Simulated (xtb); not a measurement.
# CH5NO2Si (SMILES N[Si]1(O)CO1) at 6 levels

Wanted: a comparison of 6 runs (GFN2-xTB) of CH5NO2Si. 

The results are computed with xtb 6.7.1.

## Step 1: Starting point

CH5NO2Si has 10 atoms, charge 0, and is taken as a singlet. As SMILES, `N[Si]1(O)CO1`. Geometry: relaxed at GFN2-xTB. This is one conformer, not always the lowest.

Bond lengths: N1–Si2 1.707 Å, Si2–O3 1.621 Å, Si2–C4 1.839 Å, Si2–O5 1.641 Å, C4–O5 1.499 Å, N1–H6 1.005 Å, N1–H7 1.005 Å, O3–H8 0.954 Å, C4–H9 1.081 Å, C4–H10 1.079 Å. Some angles: N1–Si2–O3 108.9°, N1–Si2–C4 121.7°, N1–Si2–O5 120.7°, O3–Si2–C4 124.0°, O3–Si2–O5 120.1°, C4–Si2–O5 50.6°, Si2–C4–O5 57.8°, Si2–O5–C4 71.5°, Si2–N1–H6 118.2°, Si2–N1–H7 119.0°.

## Step 2: A single-point energy at GFN2-xTB (GBSA acetone) (run 1)

input.xyz reads:

```xyz
10

N      0.00531     1.43206     1.01037
Si    -0.15096    -0.08563     0.24511
O     -0.47973    -1.20853     1.36742
C      0.66779    -0.44546    -1.36163
O     -0.80805    -0.20389    -1.25431
H     -0.06249     1.46763     2.01220
H     -0.40671     2.24071     0.57871
H     -0.75804    -2.07771     1.08844
H      0.86060    -1.44437    -1.72842
H      1.13229     0.32519    -1.95790
```

Run with:

```bash
$ xtb input.xyz --uhf 0 --gbsa acetone --parallel 1 > xtb.out 2> xtb.err
```

The log of the run:

```text
* xtb version 6.7.1
[...]
      * Solvation model:               GBSA
        Solvent                        acetone
[...]
        Solvent mass                       5.8080E+01 g/mol
[...]
          :  # basis functions                  31          :
[...]
          :  # electrons                        30          :
[...]
          :  Hamiltonian                  GFN2-xTB          :
[...]
          :  net charge                          0          :
          :  unpaired electrons                  0          :
[...]
   *** convergence criteria satisfied after 13 iterations ***
[...]
         ::                     SUMMARY                     ::
         :::::::::::::::::::::::::::::::::::::::::::::::::::::
         :: total energy             -17.519789479130 Eh    ::
         :: total w/o Gsasa/hb       -17.508952508101 Eh    ::
         :: gradient norm              0.013943146001 Eh/a0 ::
         :: HOMO-LUMO gap              5.783801981541 eV    ::
         ::.................................................::
         :: SCC energy               -17.678461046604 Eh    ::
         :: -> isotropic ES            0.086482195682 Eh    ::
         :: -> anisotropic ES         -0.002439687349 Eh    ::
         :: -> anisotropic XC          0.002602270221 Eh    ::
         :: -> dispersion             -0.005291472663 Eh    ::
         :: -> Gsolv                  -0.015090421158 Eh    ::
         ::    -> Gelec               -0.004253450129 Eh    ::
         ::    -> Gsasa               -0.006217421894 Eh    ::
         ::    -> Ghb                 -0.008635100139 Eh    ::
         ::    -> Gshift               0.004015551005 Eh    ::
[...]
        15        2.0000           -0.3702632             -10.0754 (HOMO)
        16                         -0.1577124              -4.2916 (LUMO)
[...]
     #   Z          covCN         q      C6AA      α(0)
     1   7 N        2.542    -0.418    30.915     8.257
     2  14 Si       3.248     0.600   126.552    23.265
     3   8 O        1.576    -0.490    22.724     6.433
     4   6 C        3.567    -0.060    22.524     6.910
     5   8 O        1.604    -0.456    22.004     6.331
     6   1 H        0.861     0.201     1.102     1.644
     7   1 H        0.861     0.199     1.109     1.650
     8   1 H        0.811     0.383     0.517     1.129
     9   1 H        0.925     0.021     2.711     2.575
    10   1 H        0.926     0.020     2.737     2.587
[...]
molecular dipole:
                 x           y           z       tot (Debye)
 q only:        0.243      -0.032       1.074
   full:        0.013      -0.100       0.836       2.141
molecular quadrupole (traceless):
[...]
          | TOTAL ENERGY              -17.519789479130 Eh   |
          | GRADIENT NORM               0.013943146001 Eh/α |
          | HOMO-LUMO GAP               5.783801981541 eV   |
           -------------------------------------------------
[...]
```

Standard error:

```text
normal termination of xtb
```

It took 0.034 s on 1 thread of Intel Xeon 6975P-C (Granite Rapids), shared host.

## Step 3: The energy at GFN2-xTB (GBSA acetonitrile) (run 2)

geom.xyz reads:

```xyz
10

N      0.005310     1.432060     1.010370
Si    -0.150960    -0.085630     0.245110
O     -0.479730    -1.208530     1.367420
C      0.667790    -0.445460    -1.361630
O     -0.808050    -0.203890    -1.254310
H     -0.062490     1.467630     2.012200
H     -0.406710     2.240710     0.578710
H     -0.758040    -2.077710     1.088440
H      0.860600    -1.444370    -1.728420
H      1.132290     0.325190    -1.957900
```

Run with:

```bash
$ xtb geom.xyz --gfn 2 --gbsa acetonitrile --scc > run.log 2> xtb.err
```

The log of the run, shortened:

```text
* xtb version 6.7.1
[...]
      * Solvation model:               GBSA
        Solvent                        acetonitrile
[...]
        Solvent mass                       4.1050E+01 g/mol
[...]
          :  # basis functions                  31          :
[...]
          :  # electrons                        30          :
[...]
          :  Hamiltonian                  GFN2-xTB          :
[...]
          :  net charge                          0          :
          :  unpaired electrons                  0          :
[...]
   *** convergence criteria satisfied after 13 iterations ***
[...]
         ::                     SUMMARY                     ::
         :::::::::::::::::::::::::::::::::::::::::::::::::::::
         :: total energy             -17.516623099322 Eh    ::
         :: total w/o Gsasa/hb       -17.510131645093 Eh    ::
         :: gradient norm              0.012941570446 Eh/a0 ::
         :: HOMO-LUMO gap              5.780088488104 eV    ::
         ::.................................................::
         :: SCC energy               -17.675294666797 Eh    ::
         :: -> isotropic ES            0.084081947796 Eh    ::
         :: -> anisotropic ES         -0.002096585494 Eh    ::
         :: -> anisotropic XC          0.002634875851 Eh    ::
         :: -> dispersion             -0.005292423081 Eh    ::
         :: -> Gsolv                  -0.011111220776 Eh    ::
         ::    -> Gelec               -0.004619766547 Eh    ::
         ::    -> Gsasa               -0.003677835102 Eh    ::
         ::    -> Ghb                 -0.004860894479 Eh    ::
         ::    -> Gshift               0.002047275352 Eh    ::
[...]
        15        2.0000           -0.3707412             -10.0884 (HOMO)
        16                         -0.1583268              -4.3083 (LUMO)
[...]
molecular dipole:
                 x           y           z       tot (Debye)
 q only:        0.258      -0.010       1.067
   full:        0.022      -0.087       0.835       2.135
molecular quadrupole (traceless):
[...]
          | TOTAL ENERGY              -17.516623099322 Eh   |
          | GRADIENT NORM               0.012941570446 Eh/α |
          | HOMO-LUMO GAP               5.780088488104 eV   |
           -------------------------------------------------
[...]
```

Standard error:

```text
normal termination of xtb
```

It took 0.034 s on 1 thread of Intel Xeon 6975P-C (Granite Rapids), shared host.

Runs 3 to 5 aren't shown in full; the table further down has their settings and results.

## Step 4: A single-point energy at GFN2-xTB (GBSA n-hexane) (run 6)

xcontrol reads:

```
$chrg 0
$spin 0
$end
```

input.xyz, as its differences from that of step 2:

```diff
@@ -1,3 +1,3 @@
 10
-
+CH5NO2Si
 N      0.00531     1.43206     1.01037
```

Run with:

```bash
$ xtb input.xyz --gbsa n-hexane --sp --input xcontrol --gfn 2 > out.txt
```

The log of the run, shortened:

```text
* xtb version 6.7.1
[...]
      * Solvation model:               GBSA
        Solvent                        n-hexane
[...]
        Solvent mass                       8.6180E+01 g/mol
[...]
          :  # basis functions                  31          :
[...]
          :  # electrons                        30          :
[...]
          :  Hamiltonian                  GFN2-xTB          :
[...]
          :  net charge                          0          :
          :  unpaired electrons                  0          :
[...]
   *** convergence criteria satisfied after 13 iterations ***
[...]
         ::                     SUMMARY                     ::
         :::::::::::::::::::::::::::::::::::::::::::::::::::::
         :: total energy             -17.511745253231 Eh    ::
         :: total w/o Gsasa/hb       -17.508795027904 Eh    ::
         :: gradient norm              0.005482951175 Eh/a0 ::
         :: HOMO-LUMO gap              5.733110293247 eV    ::
         ::.................................................::
         :: SCC energy               -17.670416820706 Eh    ::
         :: -> isotropic ES            0.078328826235 Eh    ::
         :: -> anisotropic ES         -0.000998329429 Eh    ::
         :: -> anisotropic XC          0.002657426135 Eh    ::
         :: -> dispersion             -0.005284313467 Eh    ::
         :: -> Gsolv                  -0.005000464597 Eh    ::
         ::    -> Gelec               -0.002050239269 Eh    ::
         ::    -> Gsasa               -0.007641513795 Eh    ::
         ::    -> Ghb                  0.000000000000 Eh    ::
         ::    -> Gshift               0.004691288468 Eh    ::
[...]
        15        2.0000           -0.3690361             -10.0420 (HOMO)
        16                         -0.1583482              -4.3089 (LUMO)
[...]
molecular dipole:
                 x           y           z       tot (Debye)
 q only:        0.310       0.053       0.908
   full:        0.049      -0.052       0.761       1.942
molecular quadrupole (traceless):
[...]
          | TOTAL ENERGY              -17.511745253231 Eh   |
          | GRADIENT NORM               0.005482951175 Eh/α |
          | HOMO-LUMO GAP               5.733110293247 eV   |
           -------------------------------------------------
[...]
```

Standard error:

```text
normal termination of xtb
```

It took 0.034 s on 1 thread of Intel Xeon 6975P-C (Granite Rapids), shared host.

## Step 5: All runs side by side

| run | level | energy (Eh) | dipole moment (D) | HOMO energy (eV) | LUMO energy (eV) | wall time |
| --- | --- | --- | --- | --- | --- | --- |
| 1 | GFN2-xTB (GBSA acetone) | -17.519789 | 2.14 | -10.08 | -4.29 | 0.034 s |
| 2 | GFN2-xTB (GBSA acetonitrile) | -17.516623 | 2.13 | -10.09 | -4.31 | 0.034 s |
| 3 | GFN2-xTB (GBSA dmso) | -17.523691 | 2.26 | -10.00 | -4.19 | 0.034 s |
| 4 | GFN2-xTB (GBSA ether) | -17.518330 | 2.12 | -10.11 | -4.32 | 0.034 s |
| 5 | GFN2-xTB (GBSA methanol) | -17.519551 | 2.16 | -10.16 | -4.36 | 0.034 s |
| 6 | GFN2-xTB (GBSA n-hexane) | -17.511745 | 1.94 | -10.04 | -4.31 | 0.034 s |

## Step 6: Summary of results

| quantity | value |
| --- | --- |
| run 6: total energy | -17.51175 Eh |
| run 6: dipole moment | 1.94 D |
| run 6: HOMO energy | -10.04 eV |
| run 6: LUMO energy | -4.31 eV |
| run 6: HOMO–LUMO gap | 5.73 eV |
| run 6: dispersion energy | -13.87 kJ/mol |
| run 6: solvent term in the energy | -13.1 kJ/mol |
| run 6: mean polarisability (D4 model) | 60.7 bohr³ |

What this shows: Over the runs the total energy spans 0.325 eV. All runs together took 0.2 s, the longest 0.034 s.
